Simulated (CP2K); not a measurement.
# CH7FN2OSi (SMILES CO[Si](N)(N)F) at PM6

Aim: the energy difference between two shapes of CH7FN2OSi at PM6, from 2 runs. 

The calculation is run with CP2K 2026.2.

3 further runs of the same task are left out: 1 that didn't finish, 2 set aside as unsound or not needed.

## Step 1: Starting point

The species is CH7FN2OSi (13 atoms), meant as a singlet with charge 0. SMILES: `CO[Si](N)(N)F`. Geometry: a rough force-field guess. This is one conformer, not always the lowest.

Bond lengths: C1–O2 1.443 Å, O2–Si3 1.659 Å, Si3–N4 1.674 Å, Si3–N5 1.673 Å, Si3–F6 1.551 Å, C1–H7 1.070 Å, C1–H8 1.056 Å, C1–H9 1.158 Å, N4–H10 0.938 Å, N4–H11 1.040 Å, N5–H12 1.032 Å, N5–H13 0.976 Å. Some angles: C1–O2–Si3 119.7°, O2–Si3–N4 108.1°, O2–Si3–N5 106.6°, O2–Si3–F6 114.0°, N4–Si3–N5 97.9°, N4–Si3–F6 117.1°, N5–Si3–F6 111.5°, O2–C1–H7 108.1°, O2–C1–H8 109.9°, O2–C1–H9 106.7°.

## Step 2: Energy and forces at PM6

molecule.inp

```
&GLOBAL
  PROJECT molecule
  RUN_TYPE ENERGY_FORCE
  PRINT_LEVEL MEDIUM
&END GLOBAL
&FORCE_EVAL
  METHOD Quickstep
  &DFT
    CHARGE 0
    MULTIPLICITY 1
    # Quickstep
    &QS
      METHOD PM6
      EPS_DEFAULT 1.0E-10
      &SE
        &COULOMB
          CUTOFF [angstrom] 50
          RC_RANGE [angstrom] 0
        &END COULOMB
        &EXCHANGE
          CUTOFF [angstrom] 50
          RC_RANGE [angstrom] 0
        &END EXCHANGE
      &END SE
    &END QS
    &POISSON
      PERIODIC NONE
      POISSON_SOLVER ANALYTIC
    &END POISSON
    # self-consistent field
    &SCF
      SCF_GUESS ATOMIC
      EPS_SCF 1.0E-06
      MAX_SCF 100
      ADDED_MOS 8
      &DIAGONALIZATION
        ALGORITHM STANDARD
      &END DIAGONALIZATION
      &MIXING
        METHOD DIRECT_P_MIXING
        ALPHA 0.4
      &END MIXING
    &END SCF
    &PRINT
      &MOMENTS
        PERIODIC F
        REFERENCE COM
        MAX_MOMENT 1
      &END MOMENTS
      &MO ON
        ENERGIES T
        OCCUPATION_NUMBERS T
        NDIGITS 6
        &EACH
          QS_SCF 0
        &END EACH
        ADD_LAST NUMERIC
      &END MO
      &HIRSHFELD OFF
      &END HIRSHFELD
    &END PRINT
  &END DFT
  # atoms, cell and kinds
  &SUBSYS
    # box in angstrom
    &CELL
      ABC [angstrom] 13 14.7 15
      PERIODIC NONE
    &END CELL
    &COORD
      SCALED T
      C    0.53738462   0.39817347   0.60883000
      O    0.56700000   0.47876531   0.56022333
      Si   0.49995385   0.51030272   0.47133000
      N    0.53586923   0.44487415   0.38543000
      N    0.55136923   0.60813265   0.43589000
      F    0.38280769   0.52002381   0.48857667
      H    0.58745385   0.39158844   0.66508333
      H    0.54019231   0.34088776   0.56637667
      H    0.45598462   0.41175170   0.63715000
      H    0.60486923   0.45681293   0.37151667
      H    0.48860000   0.46939116   0.33491667
      H    0.50879231   0.65911224   0.46548333
      H    0.61719231   0.61684014   0.46593667
    &END COORD
  &END SUBSYS
  &PRINT
    &FORCES ON
    &END FORCES
  &END PRINT
&END FORCE_EVAL
```

Started as:

```
$ OMP_NUM_THREADS=1 cp2k.psmp molecule.inp > molecule.out
```

Output, cut to the lines that bear on the results:

```text
CP2K| version string:                                       CP2K version 2026.2
[...]
 GLOBAL| Method name                                                        CP2K
[...]
 GLOBAL| Run type                                                   ENERGY_FORCE
[...]
                             - Atoms:                                         13
[...]
                             - Spherical basis functions:                     36
[...]
 Number of electrons:                                                         38
[...]
     1 P_Mix/Diag. 0.40E+00    0.0     0.76907778       -42.7982132886 -4.28E+01
[...]
    18 DIIS/Diag.  0.78E-07    0.0     0.00000013       -52.0241433732 -2.05E-12
  *** SCF run converged in    18 steps ***
  Core-core repulsion energy [eV]:                           3295.30054933890005
  Core Hamiltonian energy [eV]:                             -2353.95311782181079
  Two-electron integral energy [eV]:                        -4713.99273330944379
  Electronic energy [eV]:                                   -4710.94948447653314
  Total energy [eV]:                                        -1415.64893513763263
  Atomic reference energy [eV]:                              1408.67462235852963
  Heat of formation [kcal/mol]:                              -160.83148617977915
[...]
 SE_DIPOLE| Moment [Debye]         -0.69103977      -0.27871713      -0.97050983
 SE_DIPOLE| Derivative [a.u.]       0.00000000       0.00000000       0.00000000
 ENERGY| Total FORCE_EVAL ( QS ) energy [hartree]            -52.024143373235646
 FORCES| Atomic forces [hartree/bohr]
 FORCES|   Atom     x               y               z               |f|
 FORCES|      1 -3.09663799E-02  2.27683674E-02  1.74277511E-02   4.22023903E-02
 FORCES|      2 -1.17344663E-02 -6.31215301E-03  1.94334906E-03   1.34654216E-02
 FORCES|      3  4.40782226E-03 -1.88960945E-02  3.72012057E-02   4.19573711E-02
 FORCES|      4 -5.25555768E-02 -2.83241387E-02 -1.84981026E-02   6.25022023E-02
 FORCES|      5 -1.65513298E-02  5.36640856E-02  1.78451835E-02   5.89256411E-02
 FORCES|      6 -1.35841295E-02 -3.64315945E-03  7.17400948E-04   1.40824660E-02
 FORCES|      7  1.24899515E-02  1.77188062E-03  7.11932842E-03   1.44852783E-02
 FORCES|      8  2.47546047E-04 -1.66427630E-02 -1.12765449E-02   2.01048080E-02
 FORCES|      9  2.02718419E-02 -7.49970663E-03 -9.22238013E-03   2.34999036E-02
 FORCES|     10  5.20397788E-02 -5.24446519E-03 -1.91706148E-02   5.57059733E-02
 FORCES|     11  1.85101025E-03 -1.31742068E-02 -1.31731740E-02   1.87221387E-02
 FORCES|     12 -6.66520090E-03  1.57996639E-02 -1.21632593E-02   2.10237760E-02
 FORCES|     13  4.07491324E-02  5.73268984E-03  1.24985699E-03   4.11693777E-02
[...]
```

It took 0.29 s on 1 thread of Arm Neoverse V1, shared host.

## Step 3: The distorted shape, same level

gas.inp

```
&FORCE_EVAL
 METHOD QS
 &DFT
  CHARGE 0
  MULTIPLICITY 1
  &QS
   METHOD PM6
   EPS_DEFAULT 1.0E-10
   &SE
    &COULOMB
     CUTOFF [angstrom] 50
     RC_RANGE [angstrom] 0
    &END
    &EXCHANGE
     CUTOFF [angstrom] 50
     RC_RANGE [angstrom] 0
    &END
   &END
  &END
  &POISSON
   PERIODIC NONE
   POISSON_SOLVER ANALYTIC
  &END
  &SCF
   SCF_GUESS ATOMIC
   EPS_SCF 1.0E-06
   MAX_SCF 100
   ADDED_MOS 8
   &DIAGONALIZATION
    ALGORITHM STANDARD
   &END
   &MIXING
    METHOD DIRECT_P_MIXING
    ALPHA 0.4
   &END
  &END
  &PRINT
   &MOMENTS
    PERIODIC F
    REFERENCE COM
    MAX_MOMENT 1
   &END
   &MO ON
    ENERGIES T
    OCCUPATION_NUMBERS T
    NDIGITS 6
    &EACH
     QS_SCF 0
    &END
    ADD_LAST NUMERIC
   &END
   &HIRSHFELD OFF
   &END
  &END
 &END
 &SUBSYS
  &CELL
   ABC [angstrom] 12.9 14.9 14.9
   PERIODIC NONE
  &END
  &COORD
   SCALED T
   C    0.53839221   0.39849638   0.60724440
   O    0.56369593   0.47852611   0.56951728
   Si   0.50073802   0.51021745   0.47297916
   N    0.53368686   0.43782591   0.38186198
   N    0.54375647   0.60134262   0.43766742
   F    0.38698663   0.53211007   0.48341903
   H    0.58200260   0.39706235   0.66561567
   H    0.52724368   0.33623758   0.56699460
   H    0.46300182   0.41624872   0.64714983
   H    0.59055267   0.47027544   0.36469513
   H    0.48731027   0.46427799   0.33438433
   H    0.50284190   0.66376242   0.46862285
   H    0.61301337   0.61032255   0.46659513
  &END
 &END
 &PRINT
  &FORCES ON
  &END
 &END
&END

&GLOBAL
 PROJECT_NAME gas
 RUN_TYPE ENERGY_FORCE
 PRINT_LEVEL MEDIUM
&END
```

Started as:

```
$ OMP_NUM_THREADS=1 cp2k.psmp -i gas.inp > gas.out 2>&1
```

Output, cut to the lines that bear on the results:

```text
CP2K| version string:                                       CP2K version 2026.2
[...]
 GLOBAL| Method name                                                        CP2K
[...]
 GLOBAL| Run type                                                   ENERGY_FORCE
[...]
                             - Atoms:                                         13
[...]
                             - Spherical basis functions:                     36
[...]
 Number of electrons:                                                         38
[...]
     1 P_Mix/Diag. 0.40E+00    0.0     0.76336400       -42.7614524525 -4.28E+01
[...]
    16 DIIS/Diag.  0.25E-06    0.0     0.00000078       -51.9630416663 -4.80E-11
  *** SCF run converged in    16 steps ***
  Core-core repulsion energy [eV]:                           3303.43190492105077
  Core Hamiltonian energy [eV]:                             -2352.55899691685499
  Two-electron integral energy [eV]:                        -4729.71836228267603
  Electronic energy [eV]:                                   -4717.41817805819392
  Total energy [eV]:                                        -1413.98627313714223
  Atomic reference energy [eV]:                              1408.67462235852963
  Heat of formation [kcal/mol]:                              -122.48958655136720
[...]
 SE_DIPOLE| Moment [Debye]         -0.33502177      -2.05276612      -0.98073920
 SE_DIPOLE| Derivative [a.u.]       0.00000000       0.00000000       0.00000000
 ENERGY| Total FORCE_EVAL ( QS ) energy [hartree]            -51.963041666347053
[...]
```

Wall time 0.3 s (1 thread of Arm Neoverse V1, shared host).

## Step 4: Results

At PM6:

```
                                                  quantity            value
                                 first shape: total energy     -52.02414 Eh
                                first shape: dipole moment           1.22 D
                                  first shape: HOMO energy         -9.88 eV
                                  first shape: LUMO energy          0.77 eV
                                first shape: HOMO–LUMO gap         10.65 eV
    first shape: heat of formation at this unrelaxed shape  -160.8 kcal/mol
                     first shape: largest force on an atom       3.214 eV/Å
                             distorted shape: total energy     -51.96304 Eh
                            distorted shape: dipole moment           2.30 D
                              distorted shape: HOMO energy        -10.05 eV
                              distorted shape: LUMO energy          0.80 eV
                            distorted shape: HOMO–LUMO gap         10.85 eV
distorted shape: heat of formation at this unrelaxed shape  -122.5 kcal/mol
                 distorted shape: largest force on an atom       8.489 eV/Å
                    energy change with the atoms displaced         1.663 eV
```

**Reading.** With the atoms displaced the energy rises by 1.66 eV (160 kJ/mol). The first shape isn't relaxed at this level, so the change isn't measured from a minimum. The largest force (first shape) is 3.21 eV/Å: the shape isn't a stationary point for this species at this level.
